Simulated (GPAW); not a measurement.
# WS (I4/mmm) in GPAW: a series of runs

One crystal, WS, is run at these levels: LDA, PBE; tasks: single point.

Everything below comes from runs of GPAW 26.7.0. Logs are shortened: lines on timing, memory, paths and dates and some standing lists are left out, and cuts for length are marked. The log counts tension as positive stress, the text compression.

## 1. Starting point

It takes space group I4/mmm (No. 139, tetragonal). Conventional cell: a = 4.313 Å, b = 4.313 Å, c = 4.949 Å, α = 90.00°, β = 90.00°, γ = 90.00°. Around W (site symmetry 4/mmm) lie 2 S at 2.47 Å. S (site symmetry 4/mmm) has 2 W at 2.47 Å as nearest neighbours.

The cell was built by a generator and needn't be a form met in nature.

## 2. Single point, LDA

run.py

```python
from ase.dft.bandgap import bandgap
from ase.io import read, write
from ase.units import GPa
from gpaw import GPAW, PW

atoms = read('POSCAR')

calc = GPAW(mode=PW(500),
            xc='LDA',
            kpts={'size': (7, 7, 7), 'gamma': True},
            occupations={'name': 'fermi-dirac', 'width': 0.05},
            nbands=20,
            maxiter=120,
            txt='gpaw.txt')
atoms.calc = calc
energy = atoms.get_potential_energy()
forces = atoms.get_forces()
stress = atoms.get_stress()
calc.write('gs.gpw')
write('result.traj', atoms)
print(f'Energy: {energy:.6f} eV')
print('Forces (eV/A):')
print(forces.round(4))
print('Stress (GPa):', (stress / GPa).round(3))
print('Fermi level:', round(calc.get_fermi_level(), 4), 'eV')
print(f'Gap: {bandgap(calc)[0]:.4f} eV, direct: {bandgap(calc, direct=True)[0]:.4f} eV')
```

POSCAR

```
WS
1.0
   -2.1564652700      2.1564652700      2.4747265300
    2.1564652700     -2.1564652700      2.4747265300
    2.1564652700      2.1564652700     -2.4747265300
W S
1 1
Direct
    0.5000000000      0.5000000000      0.0000000000
    0.0000000000      0.0000000000      0.0000000000
```

Potentials or basis: the program's PAW data sets (release 1.2.1) made for this functional, pw.

Launch:

```bash
OMP_NUM_THREADS=1 python run.py
```

gpaw.txt:

```text
__  _  _
 | _ |_)|_||  |
 |__||  | ||/\| - 26.7.0

Input parameters:
  mode=PW(ecut=500.0),
  kpts=MonkhorstPack(size=(7, 7, 7), gamma=True),
  maxiter=120,
  nbands=20,
  occupations=Occupations(name='fermi-dirac', width=0.05),
  xc=XC(name='LDA')

Diagonalizing LCAO Hamiltonian
Converting LCAO to pw mode

       W

       S

Atoms  # Å, Bohr magnetons
|   | symbol |        x |        y |        z |    initial magnetic moments |
|---|--------|----------|----------|----------|-----------------------------|
| 0 |      W | 0.000000 | 0.000000 | 2.474727 | ( 0.0000,  0.0000,  0.0000) |
| 1 |      S | 0.000000 | 0.000000 | 0.000000 | ( 0.0000,  0.0000,  0.0000) |

Unit cell  # Å
| periodic |         x |         y |         z |  lengths |     angles |
|----------|-----------|-----------|-----------|----------|------------|
|      yes | -2.156465 |  2.156465 |  2.474727 | 3.927462 | 113.393049 |
|      yes |  2.156465 | -2.156465 |  2.474727 | 3.927462 | 113.393049 |
|      yes |  2.156465 |  2.156465 | -2.474727 | 3.927462 | 101.883765 |

Number of symmetries: 16
Symmetry operations  # r_c * U_cc + t_c -> r_c
|    | kind |            matrix            |
|----|------|------------------------------|
|  0 |  σ   |  1, 1, 1,  0, 0,-1,  0,-1, 0 |
|  1 |  C4  |  1, 1, 1,  0, 0,-1, -1, 0, 0 |
|  2 |  E   |  1, 0, 0,  0, 1, 0,  0, 0, 1 |
|  3 |  σ   |  1, 0, 0,  0, 1, 0, -1,-1,-1 |
|  4 |  σ   |  0, 1, 0,  1, 0, 0,  0, 0, 1 |
|  5 |  C2  |  0, 1, 0,  1, 0, 0, -1,-1,-1 |
|  6 |  C2  |  0, 0, 1, -1,-1,-1,  1, 0, 0 |
|  7 |  S4  |  0, 0, 1, -1,-1,-1,  0, 1, 0 |
|  8 |  C4  |  0, 0,-1,  1, 1, 1,  0,-1, 0 |
|  9 |  σ   |  0, 0,-1,  1, 1, 1, -1, 0, 0 |
| 10 |  σ   |  0,-1, 0, -1, 0, 0,  1, 1, 1 |
| 11 |  C2  |  0,-1, 0, -1, 0, 0,  0, 0,-1 |
| 12 |  C2  | -1, 0, 0,  0,-1, 0,  1, 1, 1 |
| 13 |  i   | -1, 0, 0,  0,-1, 0,  0, 0,-1 |
| 14 |  S4  | -1,-1,-1,  0, 0, 1,  1, 0, 0 |
| 15 |  C2  | -1,-1,-1,  0, 0, 1,  0, 1, 0 |

BZ-sampling:
  Number of BZ points: 343
  Number of IBZ points: 40

  Monkhorst-Pack size: [7, 7, 7]
  Monkhorst-Pack shift: [0, 0, 0]

K-points  # in reciprocal-cell coordinates
|     |                                coordinates |     weight |
|-----|--------------------------------------------|------------|
|   0 | (  0.00000000,   0.00000000,   0.00000000) | 0.00291545 |
|   1 | (  0.14285714,  -0.14285714,   0.00000000) | 0.01166181 |
|   2 | (  0.14285714,  -0.14285714,   0.14285714) | 0.01166181 |
|   3 | (  0.14285714,   0.00000000,   0.00000000) | 0.02332362 |
|   4 | (  0.14285714,   0.14285714,  -0.14285714) | 0.00583090 |
|   5 | (  0.28571429,  -0.28571429,   0.00000000) | 0.01166181 |
|   6 | (  0.28571429,  -0.28571429,   0.14285714) | 0.02332362 |
|   7 | (  0.28571429,  -0.28571429,   0.28571429) | 0.01166181 |
|   8 | (  0.28571429,  -0.14285714,   0.00000000) | 0.04664723 |
|   9 | (  0.28571429,  -0.14285714,   0.14285714) | 0.02332362 |
| ... |                                            |            |
|  39 | (  0.42857143,   0.42857143,   0.42857143) | 0.02332362 |

Plane wave coefficients: 1178
Cutoff: 500.0 eV

Spin-components: 1 (collinear spins)
Bands:           20
Projectors:      11
Spin-degeneracy: 2
Datatype:        complex128

Parallelization:
  kpt:    1
  domain: 1
  band:   1

Density:
  Valence electrons: 20.0
  Components: 1
  Grid points: [21 21 21]
  Charge: 0.0  # |e|

Potential:
  Grid points: [21 21 21]

species:
  W:
    name:    Tungsten
    Z:       74.0
    valence: 14
    core:    60
    charge:  0.0  # [|e|]
    compensation charges:
      type: gauss
      rc: 0.40  # [Å]
      lmax: 2
    cutoffs:
      filter: 2.36  # [Å]
      core: 3.02  # [Å]
    projectors
    | kind |    occ | energy [eV] | rcut [Å] |
    |------|--------|-------------|----------|
    |   5s |  2.000 |     -79.053 |    1.344 |
    |   6s |  2.000 |      -5.886 |    1.344 |
    |   5p |  6.000 |     -43.417 |    1.355 |
    |   6p |  0.000 |      -1.469 |    1.355 |
    |   5d |  4.000 |      -4.693 |    1.228 |
    |    d |        |      22.518 |    1.228 |

    Using partial waves for W as LCAO basis

  S:
    name:    Sulfur
    Z:       16.0
    valence: 6
    core:    10
    charge:  0.0  # [|e|]
    compensation charges:
      type: gauss
      rc: 0.24  # [Å]
      lmax: 2
    cutoffs:
      filter: 1.77  # [Å]
      core: 1.66  # [Å]
    projectors
    | kind |    occ | energy [eV] | rcut [Å] |
    |------|--------|-------------|----------|
    |   3s |  2.000 |     -17.278 |    0.974 |
    |   3p |  4.000 |      -7.106 |    0.979 |
    |    s |        |       9.933 |    0.974 |
    |    p |        |      20.105 |    0.979 |
    |    d |        |       0.000 |    0.900 |

    Using partial waves for S as LCAO basis

Reference energy: -449340.690157  # eV

eigensolver:
  PPCG
  Converge bands: occupied
  niter=2

density mixing:
  MSR1-Mixer
  Pratt-step length: 0.05
  Maximum mixing coefficient: 0.75
  Old densities: 10
  SVD Regularization: 0.005
  Good broyden scale: 1.0
  Trust region scale: 1.0
  Backstep threshold: 4.0
  History deletion threshold: 6.0
  Fourier metric: weight=20.0, sigma=0.015

occupation numbers:
  Fermi-Dirac:
    width: 0.0500  # eV

poisson solver:
  ecut: 4000.0  # eV

xc functional:
  name: None

convergence criteria:
- Maximum [total energy] change in last 3 cyles: 0.0005 eV / valence electron
- Maximum integral of absolute [dens]ity change: 0.0001 electrons / valence electron
- Maximum integral of absolute [eigenst]ate change: 4e-08 eV^2 / valence electron
maximum number of iterations: 120

SCF iterations
|iter     | |      energy | eigst |  dens |
|---------|-|-------------|-------|-------|
|iter:   1| |  -13.912253 | -0.03 |       |
|iter:   2| |  -13.881090 | -2.06 | -1.35 |
|iter:   3| |  -13.781107 | -2.30 | -1.40 |
|iter:   4| |  -13.781307 | -3.52 | -1.79 |
|iter:   5| |  -13.779781c| -3.71 | -2.15 |
|iter:   6| |  -13.779781c| -5.10 | -2.87 |
|iter:   7| |  -13.779776c| -6.43 | -3.50 |
|iter:   8| |  -13.779779c| -7.89c| -4.18c|

Converged in 8 steps
Energy contributions relative to reference atoms: (reference = -449340.690157)

Energy contributions:
  Kinetic:         -26.205556
  Coulomb:          21.835029
  Zero:             -0.057288
  External:          0.000000
  Xc:               -9.333989
  Entropy:          -0.035951
  Spinorbit:         0.000000
  ----------------------------
  Free energy:     -13.797754
  Extrapolated:    -13.779779

dipole moment: (-14.898422, -14.898422, 1.249616)  # |e|*Ang

Fermi level: 7.006
Eigenvalues  # (at kpt = [0.000, 0.000, 0.000])
| band index |      eig [eV] | occ [0-2] |
|------------|---------------|-----------|
|          0 |       -67.667 |     2.000 |
|        ... |               |           |
|          5 |         3.879 |     2.000 |
|          6 |         4.390 |     2.000 |
|          7 |         4.390 |     2.000 |
|          8 |         4.950 |     2.000 |
|          9 |         5.315 |     2.000 |
|         10 |         5.315 |     2.000 |
|         11 |         5.814 |     2.000 |
|         12 |         6.680 |     1.997 |
|         13 |         7.964 |     0.000 |
|         14 |        15.968 |     0.000 |
|         15 |        16.811 |     0.000 |
|         16 |        17.558 |     0.000 |
|         17 |        17.558 |     0.000 |
|         18 |        18.337 |     0.000 |
|         19 |        18.337 |     0.000 |

No gap
No difference between direct/indirect transitions

Forces  # eV/Ang
|       x |       y |        z |
|---------|---------|----------|
| 0.00000 | 0.00000 | -0.00000 |  # W    0
| 0.00000 | 0.00000 | -0.00000 |  # S    1

Stress tensor  # eV/Ang^3
|         x |        y |         z |
|-----------|----------|-----------|
|  0.159740 | 0.000000 | -0.000000 |
|  0.000000 | 0.159740 |  0.000000 |
| -0.000000 | 0.000000 |  0.226204 |

# Writing to gs.gpw (mode='')
```

Wall time 19 s (1 thread of Arm Neoverse V1, shared host); peak memory 0.15 GiB.

Results:

```
Free energy            : -13.7978 eV
Pressure               : -29.1 GPa
Band gap on the k mesh : none (metal or under the smearing width)
```

Stress tensor (GPa, compression positive):
```
-25.59   0.00   0.00
  0.00 -25.59   0.00
  0.00   0.00 -36.24
```

Levels at points of the mesh, in eV from the Fermi level:
```
           k point  band 7  band 8  band 9  band 10  band 11  band 12  band 13  band 14
(0.00, 0.00, 0.00)   -2.62   -2.62   -2.06    -1.69    -1.69    -1.19    -0.33     0.96
```

Caveat: the cutoff is short for stress and forces, so pressures can be off by a GPa or more; the pressure on the cell as given is tens of GPa.

## 3. Single point, PBE

Changes to run.py since step 2:

```diff
@@ -1,3 +1,4 @@
+from ase import Atoms
 from ase.dft.bandgap import bandgap
-from ase.io import read, write
+from ase.io import write
 from ase.units import GPa
@@ -5,6 +6,12 @@
 
-atoms = read('POSCAR')
+atoms = Atoms(['W', 'S'],
+              cell=[[-2.15646527, 2.15646527, 2.47472653],
+                    [2.15646527, -2.15646527, 2.47472653],
+                    [2.15646527, 2.15646527, -2.47472653]],
+              scaled_positions=[[0.5, 0.5, 0.0],
+                                [0.0, 0.0, 0.0]],
+              pbc=True)
 
-calc = GPAW(mode=PW(500),
-            xc='LDA',
+calc = GPAW(mode=PW(450),
+            xc='PBE',
             kpts={'size': (7, 7, 7), 'gamma': True},
```

Potentials or basis: GPAW PAW data sets (gpaw-data 1.2.1), pw.

Launch:

```bash
OMP_NUM_THREADS=1 python run.py
```

gpaw.txt:

```text
__  _  _
 | _ |_)|_||  |
 |__||  | ||/\| - 26.7.0

Input parameters:
  mode=PW(ecut=450.00000000000006),
  kpts=MonkhorstPack(size=(7, 7, 7), gamma=True),
  maxiter=120,
  nbands=20,
  occupations=Occupations(name='fermi-dirac', width=0.05),
  xc=XC(name='PBE')

Diagonalizing LCAO Hamiltonian
Converting LCAO to pw mode

       W

       S

Atoms  # Å, Bohr magnetons
|   | symbol |        x |        y |        z |    initial magnetic moments |
|---|--------|----------|----------|----------|-----------------------------|
| 0 |      W | 0.000000 | 0.000000 | 2.474727 | ( 0.0000,  0.0000,  0.0000) |
| 1 |      S | 0.000000 | 0.000000 | 0.000000 | ( 0.0000,  0.0000,  0.0000) |

Unit cell  # Å
| periodic |         x |         y |         z |  lengths |     angles |
|----------|-----------|-----------|-----------|----------|------------|
|      yes | -2.156465 |  2.156465 |  2.474727 | 3.927462 | 113.393049 |
|      yes |  2.156465 | -2.156465 |  2.474727 | 3.927462 | 113.393049 |
|      yes |  2.156465 |  2.156465 | -2.474727 | 3.927462 | 101.883765 |

Number of symmetries: 16
Symmetry operations  # r_c * U_cc + t_c -> r_c
|    | kind |            matrix            |
|----|------|------------------------------|
|  0 |  σ   |  1, 1, 1,  0, 0,-1,  0,-1, 0 |
|  1 |  C4  |  1, 1, 1,  0, 0,-1, -1, 0, 0 |
|  2 |  E   |  1, 0, 0,  0, 1, 0,  0, 0, 1 |
|  3 |  σ   |  1, 0, 0,  0, 1, 0, -1,-1,-1 |
|  4 |  σ   |  0, 1, 0,  1, 0, 0,  0, 0, 1 |
|  5 |  C2  |  0, 1, 0,  1, 0, 0, -1,-1,-1 |
|  6 |  C2  |  0, 0, 1, -1,-1,-1,  1, 0, 0 |
|  7 |  S4  |  0, 0, 1, -1,-1,-1,  0, 1, 0 |
|  8 |  C4  |  0, 0,-1,  1, 1, 1,  0,-1, 0 |
|  9 |  σ   |  0, 0,-1,  1, 1, 1, -1, 0, 0 |
| 10 |  σ   |  0,-1, 0, -1, 0, 0,  1, 1, 1 |
| 11 |  C2  |  0,-1, 0, -1, 0, 0,  0, 0,-1 |
| 12 |  C2  | -1, 0, 0,  0,-1, 0,  1, 1, 1 |
| 13 |  i   | -1, 0, 0,  0,-1, 0,  0, 0,-1 |
| 14 |  S4  | -1,-1,-1,  0, 0, 1,  1, 0, 0 |
| 15 |  C2  | -1,-1,-1,  0, 0, 1,  0, 1, 0 |

BZ-sampling:
  Number of BZ points: 343
  Number of IBZ points: 40

  Monkhorst-Pack size: [7, 7, 7]
  Monkhorst-Pack shift: [0, 0, 0]

K-points  # in reciprocal-cell coordinates
|     |                                coordinates |     weight |
|-----|--------------------------------------------|------------|
|   0 | (  0.00000000,   0.00000000,   0.00000000) | 0.00291545 |
|   1 | (  0.14285714,  -0.14285714,   0.00000000) | 0.01166181 |
|   2 | (  0.14285714,  -0.14285714,   0.14285714) | 0.01166181 |
|   3 | (  0.14285714,   0.00000000,   0.00000000) | 0.02332362 |
|   4 | (  0.14285714,   0.14285714,  -0.14285714) | 0.00583090 |
|   5 | (  0.28571429,  -0.28571429,   0.00000000) | 0.01166181 |
|   6 | (  0.28571429,  -0.28571429,   0.14285714) | 0.02332362 |
|   7 | (  0.28571429,  -0.28571429,   0.28571429) | 0.01166181 |
|   8 | (  0.28571429,  -0.14285714,   0.00000000) | 0.04664723 |
|   9 | (  0.28571429,  -0.14285714,   0.14285714) | 0.02332362 |
| ... |                                            |            |
|  39 | (  0.42857143,   0.42857143,   0.42857143) | 0.02332362 |

Plane wave coefficients: 1015
Cutoff: 450.00000000000006 eV

Spin-components: 1 (collinear spins)
Bands:           20
Projectors:      11
Spin-degeneracy: 2
Datatype:        complex128

Parallelization:
  kpt:    1
  domain: 1
  band:   1

Density:
  Valence electrons: 20.0
  Components: 1
  Grid points: [20 20 20]
  Charge: 0.0  # |e|

Potential:
  Grid points: [20 20 20]

species:
  W:
    name:    Tungsten
    Z:       74.0
    valence: 14
    core:    60
    charge:  0.0  # [|e|]
    compensation charges:
      type: gauss
      rc: 0.40  # [Å]
      lmax: 2
    cutoffs:
      filter: 2.36  # [Å]
      core: 3.02  # [Å]
    projectors
    | kind |    occ | energy [eV] | rcut [Å] |
    |------|--------|-------------|----------|
    |   5s |  2.000 |     -78.830 |    1.344 |
    |   6s |  2.000 |      -5.697 |    1.344 |
    |   5p |  6.000 |     -43.233 |    1.355 |
    |   6p |  0.000 |      -1.367 |    1.355 |
    |   5d |  4.000 |      -4.494 |    1.228 |
    |    d |        |      22.717 |    1.228 |

    Using partial waves for W as LCAO basis

  S:
    name:    Sulfur
    Z:       16.0
    valence: 6
    core:    10
    charge:  0.0  # [|e|]
    compensation charges:
      type: gauss
      rc: 0.24  # [Å]
      lmax: 2
    cutoffs:
      filter: 1.77  # [Å]
      core: 1.66  # [Å]
    projectors
    | kind |    occ | energy [eV] | rcut [Å] |
    |------|--------|-------------|----------|
    |   3s |  2.000 |     -17.254 |    0.974 |
    |   3p |  4.000 |      -7.008 |    0.979 |
    |    s |        |       9.957 |    0.974 |
    |    p |        |      20.203 |    0.979 |
    |    d |        |       0.000 |    0.900 |

    Using partial waves for S as LCAO basis

Reference energy: -449629.291553  # eV

eigensolver:
  PPCG
  Converge bands: occupied
  niter=2

density mixing:
  MSR1-Mixer
  Pratt-step length: 0.05
  Maximum mixing coefficient: 0.75
  Old densities: 10
  SVD Regularization: 0.005
  Good broyden scale: 1.0
  Trust region scale: 1.0
  Backstep threshold: 4.0
  History deletion threshold: 6.0
  Fourier metric: weight=20.0, sigma=0.015

occupation numbers:
  Fermi-Dirac:
    width: 0.0500  # eV

poisson solver:
  ecut: 3600.0000000000005  # eV

xc functional:
  name: PBE with 2 nearest neighbor stencil

convergence criteria:
- Maximum [total energy] change in last 3 cyles: 0.0005 eV / valence electron
- Maximum integral of absolute [dens]ity change: 0.0001 electrons / valence electron
- Maximum integral of absolute [eigenst]ate change: 4e-08 eV^2 / valence electron
maximum number of iterations: 120

SCF iterations
|iter     | |      energy | eigst |  dens |
|---------|-|-------------|-------|-------|
|iter:   1| |  -12.390967 | -0.08 |       |
|iter:   2| |  -12.356353 | -2.15 | -1.34 |
|iter:   3| |  -12.267809 | -2.27 | -1.39 |
|iter:   4| |  -12.272289 | -3.42 | -1.76 |
|iter:   5| |  -12.272122c| -3.56 | -2.11 |
|iter:   6| |  -12.272168c| -5.15 | -2.91 |
|iter:   7| |  -12.272164c| -6.30 | -3.52 |
|iter:   8| |  -12.272167c| -7.87c| -4.18c|

Converged in 8 steps
Energy contributions relative to reference atoms: (reference = -449629.291553)

Energy contributions:
  Kinetic:         -21.925721
  Coulomb:          17.911459
  Zero:             -0.050487
  External:          0.000000
  Xc:               -8.190169
  Entropy:          -0.034499
  Spinorbit:         0.000000
  ----------------------------
  Free energy:     -12.289416
  Extrapolated:    -12.272167

dipole moment: (-14.890098, -14.890098, 1.209290)  # |e|*Ang

Fermi level: 7.325
Eigenvalues  # (at kpt = [0.000, 0.000, 0.000])
| band index |      eig [eV] | occ [0-2] |
|------------|---------------|-----------|
|          0 |       -67.372 |     2.000 |
|        ... |               |           |
|          5 |         4.114 |     2.000 |
|          6 |         4.632 |     2.000 |
|          7 |         4.632 |     2.000 |
|          8 |         5.299 |     2.000 |
|          9 |         5.638 |     2.000 |
|         10 |         5.638 |     2.000 |
|         11 |         6.169 |     2.000 |
|         12 |         6.980 |     1.998 |
|         13 |         8.338 |     0.000 |
|         14 |        16.270 |     0.000 |
|         15 |        17.079 |     0.000 |
|         16 |        17.939 |     0.000 |
|         17 |        17.939 |     0.000 |
|         18 |        18.573 |     0.000 |
|         19 |        18.573 |     0.000 |

No gap
No difference between direct/indirect transitions

Forces  # eV/Ang
|       x |       y |        z |
|---------|---------|----------|
| 0.00000 | 0.00000 | -0.00000 |  # W    0
| 0.00000 | 0.00000 |  0.00000 |  # S    1

Stress tensor  # eV/Ang^3
|         x |        y |         z |
|-----------|----------|-----------|
|  0.133907 | 0.000000 | -0.000000 |
|  0.000000 | 0.133907 |  0.000000 |
| -0.000000 | 0.000000 |  0.178873 |

# Writing to gs.gpw (mode='')
```

It took 10 s on 1 thread of Arm Neoverse V2, shared host; peak memory 0.15 GiB.

Results:

```yaml
Free_energy: -12.2894 eV
Pressure: -23.9 GPa
Band_gap_on_the_k_mesh: none (metal or under the smearing width)
```

Stress tensor (GPa, compression positive):
```
-21.45   0.00   0.00
  0.00 -21.45   0.00
  0.00   0.00 -28.66
```

Levels at points of the mesh, in eV from the Fermi level:
```csv
k point,band 6,band 7,band 8,band 9,band 10,band 11,band 12,band 13,band 14,band 15
"(0.00, 0.00, 0.00)",-3.21,-2.69,-2.69,-2.03,-1.69,-1.69,-1.16,-0.34,1.01,8.95
```

Spin-orbit coupling is left out, which matters for the levels of W.
